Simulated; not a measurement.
# CaCd: the cost of one run

Method: DFT PBE, scalar-relativistic, plane waves, PAW.

## Step 1: The system as given

Symmetry: F-43m, No. 216, cubic system. Conventional cell: a = 6.113 Å, b = 6.113 Å, c = 6.113 Å, α = 90.00°, β = 90.00°, γ = 90.00°. Ca (site symmetry -43m) is surrounded by 4 Cd at 2.65 Å. Cd (site symmetry -43m) is surrounded by 4 Ca at 2.65 Å.

As a file:

```xyz
2
Lattice="0.0000 3.0567 3.0567 3.0567 0.0000 3.0567 3.0567 3.0567 0.0000" Properties=species:S:1:pos:R:3 pbc="T T T"
Ca    0.0000    0.0000    0.0000
Cd    4.5851    4.5851    4.5851
```

A structure generator made this guess: species swapped into a database cell of GaSb (F-43m, No. 216), with Ca on the Ga sites and Cd on the Sb sites. Lengths come from tabulated atomic sizes and are only a guess.

## Step 2: The guess as it stands, on a coarse mesh

Input file input.yaml:

```yaml
crystal:
  lattice:
    - [0.0, 3.05674159, 3.05674159]
    - [3.05674159, 0.0, 3.05674159]
    - [3.05674159, 3.05674159, 0.0]
  atoms:
    - { symbol: Ca, position: [0.0, 0.0, 0.0] }
    - { symbol: Cd, position: [0.75, 0.75, 0.75] }
basis:
  ecutwfc: 420
kpoints:
  mp_grid: { grid: [6, 6, 6] }
hamiltonian:
  xc: pbe
scf:
  occupations: { method: gaussian, width: 0.1 }
  lower_state_search: "off"
output:
  forces: true
  stress: true
  eigenvalues: true
```

Started as:

```console
dft run input.yaml --threads 1 --pin off --max-ram 2560MiB --backend cpu --events-out ev --progress --plain --runs-dir out
```

**Question.** How long does this run take on 1 thread of Arm Neoverse V2, shared host, and how much memory does it need?

About 1.3 s, with a peak of 0.29 GiB.
